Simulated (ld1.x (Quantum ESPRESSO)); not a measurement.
# Pseudopotential generation for protactinium: TM, PBE

Task: generate the file, and judge it by its errors in other configurations, its logarithmic derivatives, its ghosts and its cutoff.

Method: ld1.x (Quantum ESPRESSO) 7.5, PBE, scalar-relativistic.

## (1) Starting point

The settings as typed:

```
element                 : protactinium (Pa, Z = 91)
type                    : norm-conserving Troullier–Martins (Kleinman–Bylander form)
frozen core             : [Rn]
valence charge          : 5
reference configuration : 5f2 6d1 7s1.5 7p0 (charge +0.5)
partial waves           : 7s (bound): rc 3.75 bohr; 7p (bound, empty): rc 3.30 bohr; 6d (bound): rc 3.55 bohr; 5f (bound): rc 1.70 bohr
local potential         : all-electron potential smoothed inside 3.65 bohr (lloc = -2)
core correction         : a·sin(br)/r model core inside 0.90 bohr
```

The nodes and maxima of the atom's own shells, from an earlier all-electron run, set the scale for the radii.

All-electron outer shells of the reference configuration (PBE, scalar-relativistic, ld1.x):

```csv
shell,level (eV),outermost node (bohr),outermost maximum (bohr)
6s,-48.52,0.80,1.39
6p,-25.25,0.91,1.65
7s,-6.57,1.79,3.50
5f,-5.18,0.45,1.11
6d,-4.98,1.10,2.43
7p,-3.14,2.25,4.72
```

## (2) The generation run

Input file Pa.in:

```
 &input
   title='Pa', zed=91., rel=1, dft='PBE', iswitch=3,
   config='[Rn] 5f2 6d1 7s1.5 7p0',
   nld=4, rlderiv=4.05, eminld=-2.0, emaxld=5.0, deld=0.02
 /
 &inputp
   pseudotype=2, tm=.true., lloc=-2, rcloc=3.65,
   nlcc=.true., rcore=0.90,
   file_pseudopw='Pa.UPF', file_wfcaegen='ae.wfc', file_wfcncgen='nc.wfc', file_beta='beta', file_chi='chi'
 /
4
7S  1  0   1.50   0.00  3.75  3.75  0.0
7P  2  1   0.00   0.00  3.30  3.30  0.0
6D  3  2   1.00   0.00  3.55  3.55  0.0
5F  4  3   2.00   0.00  1.70  1.70  0.0
 &test
   configts(1)='5f2 6d1 7s1.5 7p0'
 /
```

The run is started by

```
$ ld1.x < Pa.in > Pa.out
```

Output in Pa.out (without the banner and most projector matrices):

```text
     Program LD1 v.7.5
     --------------------------- All-electron run ----------------------------

     Pa
     scalar relativistic calculation

     atomic number is 91.00
     dft =PBE   lsd =0 sic =0 latt =0  beta=0.20 tr2=1.0E-14
     Exchange-correlation= PBE
                           (   1   4   3   4   0   0   0)
     mesh =1291 r(mesh) = 100.90107 a.u. xmin = -7.00 dx = 0.01250
     1 Ry =  13.60569312 eV, c = 137.03599908

     n l     nl                  e(Ry)          e(Ha)          e(eV)
     1 0     1S 1( 2.00)     -8309.5776     -4154.7888   -113057.5629
     2 0     2S 1( 2.00)     -1547.3172      -773.6586    -21052.3229
     2 1     2P 1( 6.00)     -1289.4244      -644.7122    -17543.5121
     3 0     3S 1( 2.00)      -389.3019      -194.6510     -5296.7227
     3 1     3P 1( 6.00)      -317.5473      -158.7736     -4320.4508
     4 0     4S 1( 2.00)       -98.6080       -49.3040     -1341.6296
     4 1     4P 1( 6.00)       -75.1715       -37.5857     -1022.7601
     3 2     3D 1(10.00)      -254.4628      -127.2314     -3462.1425
     5 0     5S 1( 2.00)       -21.8648       -10.9324      -297.4852
     5 1     5P 1( 6.00)       -14.6816        -7.3408      -199.7536
     4 2     4D 1(10.00)       -51.2920       -25.6460      -697.8638
     6 0     6S 1( 2.00)        -3.5664        -1.7832       -48.5230
     5 2     5D 1(10.00)        -7.0517        -3.5259       -95.9434
     4 3     4F 1(14.00)       -25.8505       -12.9252      -351.7138
     6 1     6P 1( 6.00)        -1.8559        -0.9280       -25.2512
     5 3     5F 1( 2.00)        -0.3804        -0.1902        -5.1756
     6 2     6D 1( 1.00)        -0.3663        -0.1832        -4.9843
     7 0     7S 1( 1.50)        -0.4827        -0.2413        -6.5672
     7 1     7P 1( 0.00)        -0.2310        -0.1155        -3.1427

     final scf error:  5.7E-15 reached in  30 iterations

     Etot =  -54411.636066 Ry,  -27205.818033 Ha, -740308.022635 eV

     Ekin =   63786.789869 Ry,   31893.394935 Ha,  867863.488261 eV
     Encl = -137546.565653 Ry,  -68773.282827 Ha,-1871416.362399 eV
     Eh   =   20273.353490 Ry,   10136.676745 Ha,  275833.026158 eV
     Exc  =    -925.213772 Ry,    -462.606886 Ha,  -12588.174655 eV

     normalization and overlap integrals

     s(1S/1S) =  1.000000  <r> =   0.0139  <r2> =    0.0003  r(max) =   0.0082
     s(2S/2S) =  1.000000  <r> =   0.0582  <r2> =    0.0040  r(max) =   0.0492
     s(2P/2P) =  1.000000  <r> =   0.0541  <r2> =    0.0036  r(max) =   0.0419
     s(3S/3S) =  1.000000  <r> =   0.1502  <r2> =    0.0258  r(max) =   0.1390
     s(3P/3P) =  1.000000  <r> =   0.1543  <r2> =    0.0276  r(max) =   0.1407
     s(4S/4S) =  1.000000  <r> =   0.3258  <r2> =    0.1197  r(max) =   0.3093
     s(4P/4P) =  1.000000  <r> =   0.3506  <r2> =    0.1395  r(max) =   0.3293
     s(3D/3D) =  1.000000  <r> =   0.1403  <r2> =    0.0230  r(max) =   0.1152
     s(5S/5S) =  1.000000  <r> =   0.6819  <r2> =    0.5194  r(max) =   0.6467
     s(5P/5P) =  1.000000  <r> =   0.7680  <r2> =    0.6617  r(max) =   0.7147
     s(4D/4D) =  1.000000  <r> =   0.3642  <r2> =    0.1526  r(max) =   0.3334
     s(6S/6S) =  1.000000  <r> =   1.5092  <r2> =    2.5436  r(max) =   1.3863
     s(5D/5D) =  1.000000  <r> =   0.9067  <r2> =    0.9337  r(max) =   0.8201
     s(4F/4F) =  1.000000  <r> =   0.3622  <r2> =    0.1539  r(max) =   0.2906
     s(6P/6P) =  1.000000  <r> =   1.8621  <r2> =    3.9021  r(max) =   1.6514
     s(5F/5F) =  1.000000  <r> =   1.5954  <r2> =    3.2464  r(max) =   1.1070
     s(6D/6D) =  1.000000  <r> =   3.1543  <r2> =   11.7098  r(max) =   2.4330
     s(7S/7S) =  1.000000  <r> =   3.9719  <r2> =   17.7227  r(max) =   3.4961
     s(7P/7P) =  1.000000  <r> =   5.5096  <r2> =   34.2401  r(max) =   4.7192

     ------------------------ End of All-electron run ------------------------

     --------------------- Generating NC pseudopotential ---------------------

      Generating local potential from pseudized AE potential:
      Matching radius rcloc =   3.6500
      Enforcing V''(0)=0 (lloc=-2)

      Local pseudo, rcloc= 3.630 Estimated cut-off energy=     2.41 Ry

      Computing core charge for nlcc:

       r > 0.91 : true rho core
       r < 0.91 : rho core = a sin(br)/r    a=  44.06  b=   2.73

      Integrated core pseudo-charge :  29.25

      Wfc   7S  rcut= 3.722  Using Troullier-Martins method

      Wfc   7P  rcut= 3.284  Using Troullier-Martins method

      Wfc   6D  rcut= 3.540  Using Troullier-Martins method

      Wfc   5F  rcut= 1.715  Using Troullier-Martins method

     ------------------- End of pseudopotential generation -------------------

     [... the all-electron block is printed once more ...]


     Computing logarithmic derivative in   4.03663
     Computing logarithmic derivative in   4.03663
     Computing the partial wave expansion
     R is outside the sphere for l=    0 j= 0.00
     R is outside the sphere for l=    1 j= 0.00
     R is outside the sphere for l=    2 j= 0.00
     R is outside the sphere for l=    3 j= 0.00

     ---------------------- Testing the pseudopotential ----------------------

     Pa
     scalar relativistic calculation

     atomic number is 91.00   valence charge is  5.00
     dft =PBE   lsd =0 sic =0 latt =0  beta=0.20 tr2=1.0E-14
     mesh =1291 r(mesh) = 100.90107 xmin = -7.00 dx = 0.01250

     n l     nl             e AE (Ry)        e PS (Ry)    De AE-PS (Ry)
     4 3     5F   1( 2.00)       -0.38040       -0.38039       -0.00001
     3 2     6D   1( 1.00)       -0.36634       -0.36634        0.00000
     1 0     7S   1( 1.50)       -0.48268       -0.48268        0.00000
     2 1     7P   1( 0.00)       -0.23099       -0.23099       -0.00000

     eps = 1.8E-16  iter =  4

     Etot =  -54411.636066 Ry,  -27205.818033 Ha, -740308.022635 eV
     Etotps =   -68.574370 Ry,     -34.287185 Ha,    -933.001840 eV

     Ekin =      20.679231 Ry,      10.339616 Ha,     281.355274 eV
     Encl =     -14.680599 Ry,      -7.340300 Ha,    -199.739727 eV
     Ehrt =       6.886266 Ry,       3.443133 Ha,      93.692417 eV
     Ecxc =     -64.717259 Ry,     -32.358629 Ha,    -880.523159 eV
     (Ecc =     -60.042592 Ry,     -30.021296 Ha,    -816.921080 eV)
     Epseu=     -16.742010 Ry,      -8.371005 Ha,    -227.786646 eV

     ---------------------- End of pseudopotential test ----------------------
```

Wall time 3.6 s (1 thread of Intel Xeon Platinum 8488C, shared host). This counts the later configuration tests of the new file too.

Partial waves on a coarse radial grid (AE all-electron, PS pseudo):

```
r (bohr)    7s AE   7s PS
   0.188  -0.0545  0.0102
   0.375   0.0218  0.0211
   0.562   0.1847  0.0335
   0.750   0.0290  0.0483
   0.938  -0.1756  0.0666
   1.125  -0.2804  0.0892
   1.312  -0.2754  0.1174
   1.500  -0.1939  0.1524
   1.688  -0.0729  0.1948
   1.875   0.0591  0.2440
   2.062   0.1852  0.2992
   2.250   0.2967  0.3582
   2.438   0.3890  0.4171
   2.625   0.4610  0.4712
   2.812   0.5144  0.5169
   3.000   0.5515  0.5516
   3.188   0.5742  0.5740
   3.375   0.5847  0.5846
   3.562   0.5852  0.5852
   3.750   0.5777  0.5777
   3.938   0.5636  0.5636
   4.125   0.5446  0.5446
   4.312   0.5218  0.5218
   4.500   0.4962  0.4962
   4.688   0.4688  0.4688
   4.875   0.4406  0.4406
```

(Continued in part 2 of 2.)
